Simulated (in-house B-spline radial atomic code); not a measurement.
# Ts¹¹²⁺: excited configurations

Aim: the energies of several excited configurations of Ts¹¹²⁺ above a reference configuration, each from its own self-consistent run.

The numbers are computed with in-house B-spline radial atomic code version 1 (Dirac-Hartree-Fock, average of configuration, Fermi nucleus, basis-set limit), except any that are marked as measured or tabulated.

### Step 1. Starting point

| Quantity | Value |
| --- | --- |
| element | tennessine (Z = 117) |
| charge | +112 |
| electrons | 5 |
| configuration | [He] 2s2 2p1 |
| Hamiltonian | Dirac-Coulomb |
| nucleus | Fermi, rms radius 6.129 fm |

Outer shells as boxes (Hund's rule):

[He] 2s2 2p1
```
[He] core
2s [↑↓]
2p [↑ ][  ][  ]
```

The boxes draw the filling by Hund's rule, which heavy ions in jj coupling don't follow; these runs average over all states of the configuration.

The configuration is taken from the isoelectronic series, and need not be the lowest at this charge.

The run's settings:

```ini
Z = 117
electrons = 5.0
configuration = [He] 2s2 2p1
hamiltonian = dirac
method = hf
spin_polarised = False
nucleus = fermi
rms_radius = 6.128898200322215
mass_number = 294
atomic_mass = 294.21084
speed_of_light = 137.035999084
```

This reference run was done before. Its total energy is -24119.335095 hartree, and its levels are (the highest eight at most):

```
orbital  occupation  energy (eV)  <r> (bohr)
  1s1/2           2    -235866.3    0.008948
  2s1/2           2     -61302.4     0.03583
  2p1/2    0.333333     -61025.6     0.02717
  2p3/2    0.666667     -46062.9     0.04053
```

### Step 2. Configuration [He] 2s1 2p1 3d1

Settings: those of step 1 with these lines changed.

```diff
@@ -2,3 +2,3 @@
 electrons = 5.0
-configuration = [He] 2s2 2p1
+configuration = [He] 2s1 2p1 3d1
 hamiltonian = dirac
```

Results of the run (chosen fields of its result record, rounded):

```text
status: converged
scf [iteration, energy, orbital gradient]:
  - [1, -22592.8419716, 23.8]
  - [2, -22603.6460484, 0.163]
  - [3, -22603.646509, 0.0808]
  - [4, -22603.6466222, 0.0401]
  - [5, -22603.6466591, 0.000342]
  - [6, -22603.6466591, 1.89e-07]
energy [hartree]: {"total": -22603.6466592, "kinetic": 39464.4205726, "nuclear": -62401.1851718, "coulomb": 455.087810653, "exact_exchange": -121.969870627}
breit [hartree]: {"gaunt": 37.67262, "retardation": -1.292855, "frequency_dependence": -0.3705102}
qed [hartree]: {"uehling": -35.69721, "wichmann_kroll": 2.287273}
recoil [hartree]: 0.03770416
orbitals [hartree, bohr; first row names the columns]:
  - ["name", "occ", "eps", "<r>"]
  - ["1s1/2", 2.0, -8690.5368, 0.0089468]
  - ["2s1/2", 1.0, -2265.7997, 0.035718]
  - ["2p1/2", 0.33333, -2256.4237, 0.027055]
  - ["2p3/2", 0.66667, -1701.6468, 0.040392]
  - ["3d3/2", 0.4, -755.62656, 0.08395]
  - ["3d5/2", 0.6, -724.7208, 0.089581]
sum_r [bohr^k]: {"-1": 534.5153, "1": 0.1768869, "2": 0.01227316}
energy_minus_base [hartree]: 1515.68844
```

It took 0.3 s on 1 thread, shared host.

energy_minus_base is the energy less that of the reference run.

### Step 3. Configuration [He] 2s1 2p2

Settings: those of step 2 with these lines changed.

```diff
@@ -2,3 +2,3 @@
 electrons = 5.0
-configuration = [He] 2s1 2p1 3d1
+configuration = [He] 2s1 2p2
 hamiltonian = dirac
```

Result record:

```text
status: converged
scf [iteration, energy, orbital gradient]:
  - [1, -23730.1789625, 23.3]
  - [2, -23741.2688244, 0.191]
  - [3, -23741.2696336, 0.0944]
  - [4, -23741.2698316, 0.0466]
  - [5, -23741.2698958, 0.000554]
  - [6, -23741.2698958, 6.92e-07]
energy [hartree]: {"total": -23741.2698958, "kinetic": 41422.4809552, "nuclear": -65564.5247428, "coulomb": 531.852454208, "exact_exchange": -131.078562356}
breit [hartree]: {"gaunt": 42.43484, "retardation": -1.985064, "frequency_dependence": -0.8053165}
qed [hartree]: {"uehling": -36.07402, "wichmann_kroll": 2.31844}
recoil [hartree]: 0.0358185
orbitals [hartree, bohr; first row names the columns]:
  - ["name", "occ", "eps", "<r>"]
  - ["1s1/2", 2.0, -8667.787, 0.0089525]
  - ["2s1/2", 1.0, -2255.4128, 0.035811]
  - ["2p1/2", 0.66667, -2242.3151, 0.027148]
  - ["2p3/2", 1.3333, -1690.9743, 0.040549]
sum_r [bohr^k]: {"-1": 561.5614, "1": 0.1258801, "2": 0.005153231}
energy_minus_base [hartree]: 378.0652
```

Wall time 0.21 s (1 thread, shared host).

Radial density 4πr²n(r) and radial functions P(r) = rR(r):

```
r (bohr)    4πr²n    2s1/2   2p3/2
0.000619    52.31   2.0292  0.0226
0.000824    69.14   2.2991  0.0374
 0.00110    89.55   2.5691  0.0621
 0.00146    112.4   2.8108  0.1015
 0.00194    136.9   3.0005  0.1651
 0.00259    160.6   3.0901  0.2682
 0.00344    178.5   3.0145  0.4268
 0.00459    185.9   2.6927  0.6731
 0.00610    178.1   2.0491  1.0324
 0.00813    154.5   1.0069  1.5452
  0.0108    122.3  -0.4089  2.2168
  0.0144    93.65  -2.1066  3.0364
  0.0192    80.02  -3.7573  3.8847
  0.0255    78.06  -4.8801  4.5313
  0.0340    70.94  -5.0563  4.6973
  0.0452    48.59  -4.1548  4.1549
  0.0602    21.47  -2.5943  2.9715
  0.0801    5.366  -1.1526  1.6062
   0.107   0.6182  -0.3223  0.5875
   0.142  0.02863  -0.0521  0.1341
```

Clear maxima of the radial density (full grid of the record): 0.0046 bohr.

### Step 4. Configuration [He] 2s2 5p1

Settings: those of step 3 with these lines changed.

```diff
@@ -2,3 +2,3 @@
 electrons = 5.0
-configuration = [He] 2s1 2p2
+configuration = [He] 2s2 5p1
 hamiltonian = dirac
```

Result record:

```text
status: converged
scf [iteration, energy, orbital gradient]:
  - [1, -22513.816749, 16.2]
  - [2, -22524.2189874, 0.0481]
  - [3, -22524.2190043, 0.0242]
  - [4, -22524.2190086, 0.0122]
  - [5, -22524.2190101, 7.73e-05]
  - [6, -22524.2190101, 3.99e-07]
energy [hartree]: {"total": -22524.2190101, "kinetic": 40713.5608057, "nuclear": -63540.584708, "coulomb": 453.359876022, "exact_exchange": -150.554983776}
breit [hartree]: {"gaunt": 37.88971, "retardation": -1.038443, "frequency_dependence": 0.1094309}
qed [hartree]: {"uehling": -38.73253, "wichmann_kroll": 2.455973}
recoil [hartree]: 0.0417166
orbitals [hartree, bohr; first row names the columns]:
  - ["name", "occ", "eps", "<r>"]
  - ["1s1/2", 2.0, -8698.94, 0.0089421]
  - ["2s1/2", 2.0, -2271.3098, 0.035724]
  - ["5p1/2", 0.33333, -302.91906, 0.26873]
  - ["5p3/2", 0.66667, -269.91229, 0.30313]
sum_r [bohr^k]: {"-1": 544.3676, "1": 0.380998, "2": 0.1001413}
energy_minus_base [hartree]: 1595.11609
```

Run time: 0.21 s. Hardware: 1 thread, shared host.

### Step 5. Configuration [He] 2s2 5g1

Settings: those of step 4 with these lines changed.

```diff
@@ -2,3 +2,3 @@
 electrons = 5.0
-configuration = [He] 2s2 5p1
+configuration = [He] 2s2 5g1
 hamiltonian = dirac
```

Result record:

```text
status: converged
scf [iteration, energy, orbital gradient]:
  - [1, -22490.8233012, 16.2]
  - [2, -22501.242497, 0.0494]
  - [3, -22501.2425058, 0.0248]
  - [4, -22501.2425081, 0.0125]
  - [5, -22501.2425089, 7.49e-05]
  - [6, -22501.2425089, 3.78e-07]
energy [hartree]: {"total": -22501.2425089, "kinetic": 40626.2732667, "nuclear": -63428.7181405, "coulomb": 451.610917853, "exact_exchange": -150.408553054}
breit [hartree]: {"gaunt": 37.61827, "retardation": -0.9881207, "frequency_dependence": 0.1343335}
qed [hartree]: {"uehling": -38.70717, "wichmann_kroll": 2.453912}
recoil [hartree]: 0.04195539
orbitals [hartree, bohr; first row names the columns]:
  - ["name", "occ", "eps", "<r>"]
  - ["1s1/2", 2.0, -8699.6227, 0.0089418]
  - ["2s1/2", 2.0, -2271.4284, 0.035719]
  - ["5g7/2", 0.44444, -258.93367, 0.23751]
  - ["5g9/2", 0.55556, -257.1414, 0.24033]
sum_r [bohr^k]: {"-1": 543.4109, "1": 0.3283987, "2": 0.06586734}
energy_minus_base [hartree]: 1618.09259
```

Wall time 0.22 s (1 thread, shared host).

### Step 6. Run with [He] 2s1 2p1 6s1

Settings: those of step 5 with these lines changed.

```diff
@@ -2,3 +2,3 @@
 electrons = 5.0
-configuration = [He] 2s2 5g1
+configuration = [He] 2s1 2p1 6s1
 hamiltonian = dirac
```

Result record:

```text
status: converged
scf [iteration, energy, orbital gradient]:
  - [1, -22061.1006085, 27.2]
  - [2, -22071.9847313, 2.84]
  - [3, -22071.979168, 1.25]
  - [4, -22071.9784742, 0.541]
  - [5, -22071.9788599, 0.112]
  - [6, -22071.9789018, 0.0177]
  - [7, -22071.9789048, 0.0173]
  - [8, -22071.9789052, 0.00148]
  - [9, -22071.9789052, 0.000447]
  - [10, -22071.9789052, 5.21e-05]
  - [11, -22071.9789052, 7.44e-06]
  - [12, -22071.9789052, 1.83e-06]
  - [13, -22071.9789052, 1.15e-07]
energy [hartree]: {"total": -22071.9789052, "kinetic": 38959.3397441, "nuclear": -61325.8418005, "coulomb": 416.130744913, "exact_exchange": -121.607593742}
breit [hartree]: {"gaunt": 37.58414, "retardation": -1.265991, "frequency_dependence": -0.3711863}
qed [hartree]: {"uehling": -35.80588, "wichmann_kroll": 2.293426}
recoil [hartree]: 0.03689755
orbitals [hartree, bohr; first row names the columns]:
  - ["name", "occ", "eps", "<r>"]
  - ["1s1/2", 2.0, -8700.3902, 0.008947]
  - ["2s1/2", 1.0, -2270.6769, 0.036327]
  - ["2p1/2", 0.33333, -2266.0701, 0.027044]
  - ["2p3/2", 0.66667, -1710.8725, 0.040358]
  - ["6s1/2", 1.0, -210.06008, 0.40977]
sum_r [bohr^k]: {"-1": 525.3283, "1": 0.4999092, "2": 0.1926121}
energy_minus_base [hartree]: 2047.35619
```

Wall time 0.42 s (1 thread, shared host).

### Step 7. All configurations in order

| net move | configuration | energy above the reference (eV) | largest <r> (bohr) |
| --- | --- | --- | --- |
| 2s → 2p | [He] 2s1 2p2 | 10287.7 | 0.0405 |
| 2s → 3d | [He] 2s1 2p1 3d1 | 41244.0 | 0.0896 |
| 2p → 5p | [He] 2s2 5p1 | 43405.3 | 0.303 |
| 2p → 5g | [He] 2s2 5g1 | 44030.5 | 0.240 |
| 2s → 6s | [He] 2s1 2p1 6s1 | 55711.4 | 0.410 |

Quantum defects of the promoted electron, δ = n − ζ/√(−2ε) with ζ = 113 and ε its orbital energy in hartree:

| promotion | δ |
| --- | --- |
| 2s → 3d | 0.057 |
| 2p → 5p | 0.233 |
| 2p → 5g | 0.025 |
| 2s → 6s | 0.487 |

The energies run from 10287.7 eV (2s → 2p) to 55711.4 eV (2s → 6s). Of those tabulated, the defect is largest for 6s (0.49) and least for 5g (0.02); at this charge much of the defect is relativistic. Two partly filled shells share a symmetry and can mix in the average, which may lower the energy, for: 2s → 6s. These are averages over configurations, without correlation, not spectroscopic levels.
